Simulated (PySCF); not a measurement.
# FeH4S4 (-2): ligand-field states, part 2 of 2

PySCF 2.14.0. Atoms count from 0. The steps go on from the part before.

## (5) Ligand-field states: state-averaged CASSCF (bond length × 1.04) in water

Job settings and geometry (Å):

```
{"job": {"kind": "lf", "basis": {"metal": "x2c-TZVPall", "ligand": "x2c-SVPall"}, "nevpt": true, "solvent": "water", "reuse": true}, "charge": -2, "metal": "Fe", "open_shell": "d6"}
Fe     0.000000     0.000000     0.000000
S      1.441066     1.441066     1.441067
H      0.652023     2.518785     1.585404
S     -1.441066    -1.441066     1.441067
H     -0.652023    -2.518785     1.585404
S     -1.441066     1.441066    -1.441067
H     -2.518785     0.652023    -1.585404
S      1.441066    -1.441066    -1.441067
H      2.518785    -0.652023    -1.585404
```

Level: state-averaged CASSCF of the metal d shell, SC-NEVPT2 on the averaged canonical orbitals, state-interaction spin-orbit coupling.

The log of the run:

```text
basis functions 140, electrons 96, active (6e, 5o)
start from the orbitals of the previous structure
stage 1: DIIS on the effective Fock matrix, level shift 0.30
cycle   1  E = -2866.1458651470  dE = -2.866e+03  max|g| = 3.106e+00
cycle   2  E = -2867.6808699468  dE = -1.535e+00  max|g| = 2.656e-01
cycle   3  E = -2867.7565972491  dE = -7.573e-02  max|g| = 1.278e-01
cycle   4  E = -2867.7471730537  dE =  9.424e-03  max|g| = 1.511e-01
cycle   5  E = -2867.6989364370  dE =  4.824e-02  max|g| = 1.796e-01
cycle   6  E = -2867.7254123876  dE = -2.648e-02  max|g| = 1.584e-01
cycle   7  E = -2867.7665632919  dE = -4.115e-02  max|g| = 1.154e-01
cycle   8  E = -2867.7940354360  dE = -2.747e-02  max|g| = 7.064e-02
cycle   9  E = -2867.6507268781  dE =  1.433e-01  max|g| = 2.409e-01
cycle  10  E = -2866.6005308220  dE =  1.050e+00  max|g| = 7.414e-01
cycle  11  E = -2864.9779390979  dE =  1.623e+00  max|g| = 1.443e+00
cycle  12  E = -2863.7017162831  dE =  1.276e+00  max|g| = 1.895e+00
cycle  13  E = -2863.0985478482  dE =  6.032e-01  max|g| = 2.075e+00
cycle  14  E = -2862.8460024114  dE =  2.525e-01  max|g| = 2.138e+00
cycle  15  E = -2862.8012274284  dE =  4.477e-02  max|g| = 2.107e+00
stage 2: quasi-Newton rotations from the point of smallest gradient
cycle  17  E = -2867.8066718480  dE = -1.264e-02  max|g| = 5.402e-02
cycle  18  E = -2867.8080050342  dE = -1.333e-03  max|g| = 2.932e-02
cycle  19  E = -2867.8082180173  dE = -2.130e-04  max|g| = 1.388e-03
cycle  20  E = -2867.8082224489  dE = -4.432e-06  max|g| = 3.368e-04
cycle  21  E = -2867.8082229514  dE = -5.025e-07  max|g| = 7.776e-05
cycle  22  E = -2867.8082229778  dE = -2.646e-08  max|g| = 1.873e-05
cycle  23  E = -2867.8082229804  dE = -2.515e-09  max|g| = 7.578e-06
converged average energy = -2867.8082229804

 mult deg   label        CASSCF/cm-1   NEVPT2/cm-1
   5   1   5B                  0.0           0.0
   5   1   5A               1516.5        2151.3
   5   2   5E               2645.2        3777.2
   5   1   5B               3237.0        4719.0
   3   1   3A              20495.6       18699.9
   3   2   3E              20893.8       19494.2
   3   2   3E              22243.6       20496.9
   3   1   3B              21483.3       20594.4
   3   1   3A              23054.2       21363.4
   3   1   3A              22277.3       21766.0
   3   1   3B              23310.3       22874.8
   3   1   3B              25263.7       23109.0
   3   2   3E              24753.0       23198.1
   3   2   3E              23558.0       23308.9
   3   1   3A              25193.3       24337.3
   3   2   3E              26017.7       24538.1
   3   1   3B              26338.5       25191.2
   3   1   3A              27215.7       25339.5
   3   1   3B              27698.2       26151.3
   3   1   3A              27444.3       26436.4
   3   2   3E              27825.8       26486.4
   3   1   3A              28630.4       27489.2
   3   2   3E              28436.3       27588.3
   3   1   3A              29170.1       28222.3
   1   1   1B              31368.9       28932.9
   1   1   1B              30954.2       28993.8
   1   1   1A              31105.8       29332.0
   3   2   3E              30003.6       29384.1
   1   2   1E              31170.5       29419.7
   3   1   3B              30165.1       29559.1
   1   2   1E              32375.1       30061.2
   1   1   1B              32669.4       31539.9
   1   1   1A              33271.2       31785.2
   1   1   1B              33240.0       31959.1
   3   1   3B              35339.6       31977.5
   1   1   1A              33445.2       32325.4
   1   1   1A              34582.9       32664.2
   3   1   3A              35800.7       32721.5
   1   2   1E              33964.8       33379.3
   1   2   1E              34459.3       33509.2
   3   2   3E              36475.3       33533.6
   3   1   3B              36889.3       34073.9
   1   1   1B              35260.9       35066.0
   1   1   1A              36261.7       35512.5
   1   1   1B              36564.1       35645.6
   1   1   1B              41529.8       35762.8
   1   1   1A              41968.0       36228.3
   1   1   1A              37948.8       37318.3
   1   2   1E              37704.6       37662.1
   1   2   1E              44061.6       39008.8
   1   1   1A              41715.2       40138.5
   1   1   1B              45362.8       40899.1
   1   2   1E              49692.9       44661.4
   1   1   1A              49659.4       44689.9
   1   1   1B              50032.0       45152.9
   1   1   1B              50340.3       45641.9
   1   2   1E              50417.9       45670.6
   3   2   3E              57817.6       50421.9
   3   1   3A              58395.4       51437.5
   3   1   3A              59426.6       52023.7

spin-orbit levels / cm-1
      0.00  x1  5B 0.99
      0.21  x1  5B 0.99
     22.45  x2  5B 0.99
     29.96  x1  5B 0.99
   2090.71  x1  5A 0.95 5E 0.05
   2107.17  x2  5A 0.95 5E 0.04
   2157.33  x1  5A 0.97
   2158.86  x1  5A 0.98
   3614.07  x2  5E 0.98
   3704.83  x1  5E 0.93 5B 0.05
   3772.74  x1  5E 0.97
   3840.51  x2  5E 0.95
   3899.67  x1  5E 0.97
   3981.25  x1  5E 0.92 5A 0.05
   4046.86  x2  5E 0.98
   4809.58  x1  5B 0.97
   4810.89  x1  5B 0.96
   4813.61  x2  5B 0.95 5E 0.04
   4814.31  x1  5B 0.95 5E 0.05
  18704.26  x2  3A 0.98
  18707.21  x1  3A 0.97
  19486.58  x1  3E 0.98
  19513.18  x1  3E 0.99
  19517.92  x1  3E 0.96
  19523.00  x2  3E 0.98
  19541.40  x1  3E 0.99
  20304.95  x1  3E 0.99
  20316.25  x1  3E 0.99
  20448.14  x2  3E 0.88 3A 0.09
  20516.11  x1  3E 0.80 3A 0.17
```

Run time: 9.4 s. Hardware: 1 thread of Intel Xeon Platinum 8488C, shared host; peak memory 0.38 GiB.

Key values:

```tsv
quantity	value
spin-orbit constant ζ	395 cm⁻¹
```

Powder susceptibility:

```tsv
T (K)	χT (cm³ K/mol)	μ(eff)
2	2.453	4.43
20	3.164	5.03
100	3.297	5.13
300	3.338	5.17
```

## (6) Ligand-field states: state-averaged CASSCF (bond length × 1.08) in water

Job settings and geometry (Å):

```
{"job": {"kind": "lf", "basis": {"metal": "x2c-TZVPall", "ligand": "x2c-SVPall"}, "nevpt": true, "solvent": "water", "reuse": true}, "charge": -2, "metal": "Fe", "open_shell": "d6"}
Fe     0.000000     0.000000     0.000000
S      1.496492     1.496492     1.496492
H      0.707448     2.574210     1.640830
S     -1.496492    -1.496492     1.496492
H     -0.707448    -2.574210     1.640830
S     -1.496492     1.496492    -1.496492
H     -2.574210     0.707448    -1.640830
S      1.496492    -1.496492    -1.496492
H      2.574210    -0.707448    -1.640830
```

With the program's defaults for keys left out, this is: state-averaged CASSCF of the metal d shell, SC-NEVPT2 on the averaged canonical orbitals, state-interaction spin-orbit coupling.

The log of the run:

```text
basis functions 140, electrons 96, active (6e, 5o)
start from the orbitals of the previous structure
stage 1: DIIS on the effective Fock matrix, level shift 0.30
cycle   1  E = -2867.5234869318  dE = -2.868e+03  max|g| = 1.097e+00
cycle   2  E = -2867.7827171749  dE = -2.592e-01  max|g| = 1.048e-01
cycle   3  E = -2867.7750271227  dE =  7.690e-03  max|g| = 1.159e-01
cycle   4  E = -2867.8031046043  dE = -2.808e-02  max|g| = 5.787e-02
cycle   5  E = -2867.7570090671  dE =  4.610e-02  max|g| = 1.281e-01
cycle   6  E = -2867.6779581038  dE =  7.905e-02  max|g| = 2.100e-01
cycle   7  E = -2867.4105279214  dE =  2.674e-01  max|g| = 4.227e-01
cycle   8  E = -2867.1855295720  dE =  2.250e-01  max|g| = 5.428e-01
cycle   9  E = -2866.4477628655  dE =  7.378e-01  max|g| = 8.715e-01
cycle  10  E = -2865.1112002995  dE =  1.337e+00  max|g| = 1.334e+00
cycle  11  E = -2863.7389885416  dE =  1.372e+00  max|g| = 1.946e+00
cycle  12  E = -2863.0560050756  dE =  6.830e-01  max|g| = 2.239e+00
cycle  13  E = -2863.3225263083  dE = -2.665e-01  max|g| = 2.066e+00
cycle  14  E = -2863.5158290853  dE = -1.933e-01  max|g| = 1.988e+00
cycle  15  E = -2863.6931814372  dE = -1.774e-01  max|g| = 1.927e+00
stage 2: quasi-Newton rotations from the point of smallest gradient
cycle  17  E = -2867.8058863402  dE = -2.782e-03  max|g| = 4.501e-02
cycle  18  E = -2867.8065184908  dE = -6.322e-04  max|g| = 3.936e-03
cycle  19  E = -2867.8065844811  dE = -6.599e-05  max|g| = 1.004e-03
cycle  20  E = -2867.8065873082  dE = -2.827e-06  max|g| = 3.113e-04
cycle  21  E = -2867.8065876802  dE = -3.720e-07  max|g| = 4.906e-05
cycle  22  E = -2867.8065876943  dE = -1.414e-08  max|g| = 1.492e-05
cycle  23  E = -2867.8065876959  dE = -1.542e-09  max|g| = 3.144e-06
converged average energy = -2867.8065876959

 mult deg   label        CASSCF/cm-1   NEVPT2/cm-1
   5   1   5B                  0.0           0.0
   5   1   5A               1181.3        1668.8
   5   2   5E               2192.4        3140.5
   5   1   5B               2610.4        3818.1
   3   1   3A              20873.5       19268.8
   3   2   3E              21150.8       19843.8
   3   1   3B              21602.6       20717.4
   3   2   3E              22423.9       21029.2
   3   1   3A              22209.4       21615.0
   3   1   3A              23083.8       21751.0
   3   2   3E              24650.6       22671.4
   3   1   3B              23136.6       22691.6
   3   2   3E              23307.5       22899.0
   3   1   3B              25250.9       23015.5
   3   1   3A              24960.5       23437.3
   3   2   3E              25840.4       24113.9
   3   1   3B              26080.3       24568.8
   3   1   3A              27303.1       25385.5
   3   1   3A              27013.8       25720.6
   3   1   3B              27741.5       26094.8
   3   2   3E              27555.3       26378.5
   3   2   3E              28035.5       26556.8
   3   1   3A              28467.1       27149.7
   3   1   3A              28738.1       27500.5
   3   2   3E              29577.3       28684.4
   3   1   3B              29728.1       28876.0
   1   1   1B              31381.6       29549.4
   1   1   1B              31802.8       29613.6
   1   1   1A              31482.6       29793.7
   1   2   1E              31533.9       29847.4
   1   2   1E              32732.4       30586.6
   1   1   1B              32725.2       31564.0
   1   1   1B              33304.6       31897.9
   1   1   1A              33356.3       31916.8
   3   1   3B              35477.4       32059.8
   1   1   1A              33453.2       32314.7
   3   1   3A              35812.5       32594.8
   1   1   1A              34678.7       32740.3
   1   2   1E              33812.8       33069.0
   1   2   1E              34340.3       33144.6
   3   2   3E              36424.8       33364.8
   3   1   3B              36756.9       33804.7
   1   1   1B              34898.3       34340.7
   1   1   1A              35997.2       34981.5
   1   1   1B              36187.9       35030.7
   1   1   1B              41872.8       35932.5
   1   1   1A              42228.3       36374.8
   1   2   1E              37086.4       36645.1
   1   1   1A              37434.9       36682.1
   1   2   1E              44002.6       38769.9
   1   1   1A              41322.0       39143.2
   1   1   1B              45007.9       40239.2
   1   1   1A              49808.3       44716.6
   1   2   1E              49857.7       44734.5
   1   1   1B              50123.3       45109.3
   1   2   1E              50440.0       45541.3
   1   1   1B              50402.2       45548.1
   3   2   3E              58228.2       50904.4
   3   1   3A              58652.8       51718.6
   3   1   3A              59632.8       52145.6

spin-orbit levels / cm-1
      0.00  x1  5B 0.99
      0.30  x1  5B 0.99
     26.17  x2  5B 0.99
     34.93  x1  5B 0.99
   1608.01  x1  5A 0.94 5E 0.06
   1625.55  x2  5A 0.95 5E 0.05
   1678.91  x1  5A 0.97 5E 0.03
   1681.26  x1  5A 0.97
   2978.99  x2  5E 0.97
   3063.25  x1  5E 0.89 5B 0.08 5A 0.03
   3151.78  x1  5E 0.96
   3208.87  x2  5E 0.93 5B 0.04
   3263.57  x1  5E 0.95 5B 0.05
   3352.60  x1  5E 0.88 5B 0.06 5A 0.06
   3425.82  x2  5E 0.97
   3936.64  x1  5B 0.94 5E 0.05
   3940.05  x1  5B 0.93 5E 0.06
   3940.64  x1  5B 0.92 5E 0.08
   3940.83  x2  5B 0.92 5E 0.07
  19278.00  x2  3A 0.97
  19278.16  x1  3A 0.94 3E 0.05
  19854.11  x1  3E 0.99
  19854.17  x1  3E 0.98
  19871.90  x1  3E 0.94 3A 0.05
  19879.60  x2  3E 0.97
  19910.37  x1  3E 0.99
  20748.50  x2  3B 0.98
  20757.88  x1  3B 0.98
  20857.76  x1  3E 0.98
  20869.46  x1  3E 0.98
```

Wall time 9.9 s (1 thread of Intel Xeon Platinum 8488C, shared host); peak memory 0.38 GiB.

In short:

```tsv
quantity	value
spin-orbit constant ζ	398 cm⁻¹
```

Powder susceptibility:

```tsv
T (K)	χT (cm³ K/mol)	μ(eff)
2	2.511	4.48
20	3.206	5.06
100	3.370	5.19
300	3.420	5.23
```

## (7) Ligand field across the series

From the NEVPT2 states (cm⁻¹; the spread is that of the fitted one-electron ligand-field levels):

```tsv
step	setting	ground state	next state	orbital spread	Racah B	ζ	μ(eff), 300 K
2	as given	5B	5A at 2784	5191	894	390	5.11
3	bond length × 0.92	5B	5A at 4748	8432	846	378	5.03
4	bond length × 0.96	5B	5A at 3624	6593	871	385	5.07
5	bond length × 1.04	5B	5A at 2151	4113	912	395	5.17
6	bond length × 1.08	5B	5A at 1669	3289	928	398	5.23
```

## (8) Results

This closing draws on all 2 parts.

| quantity | value |
| --- | --- |
| spin-orbit constant ζ (step 2, state-averaged CASSCF in water) | 390 cm⁻¹ |
| ground multiplicity, μ(eff) at 300 K (step 2, 4 donors at 2.40 Å) | 5, 5.11 μB |
| ground multiplicity, μ(eff) at 300 K (step 3, 4 donors at 2.21 Å) | 5, 5.03 μB |
| ground multiplicity, μ(eff) at 300 K (step 4, 4 donors at 2.30 Å) | 5, 5.07 μB |
| ground multiplicity, μ(eff) at 300 K (step 5, 4 donors at 2.50 Å) | 5, 5.17 μB |
| ground multiplicity, μ(eff) at 300 K (step 6, 4 donors at 2.59 Å) | 5, 5.23 μB |

What this shows: In step 2, χT goes from 2.41 at 2 K to 3.27 cm³ K/mol at 300 K, as higher levels fill or mix in. 
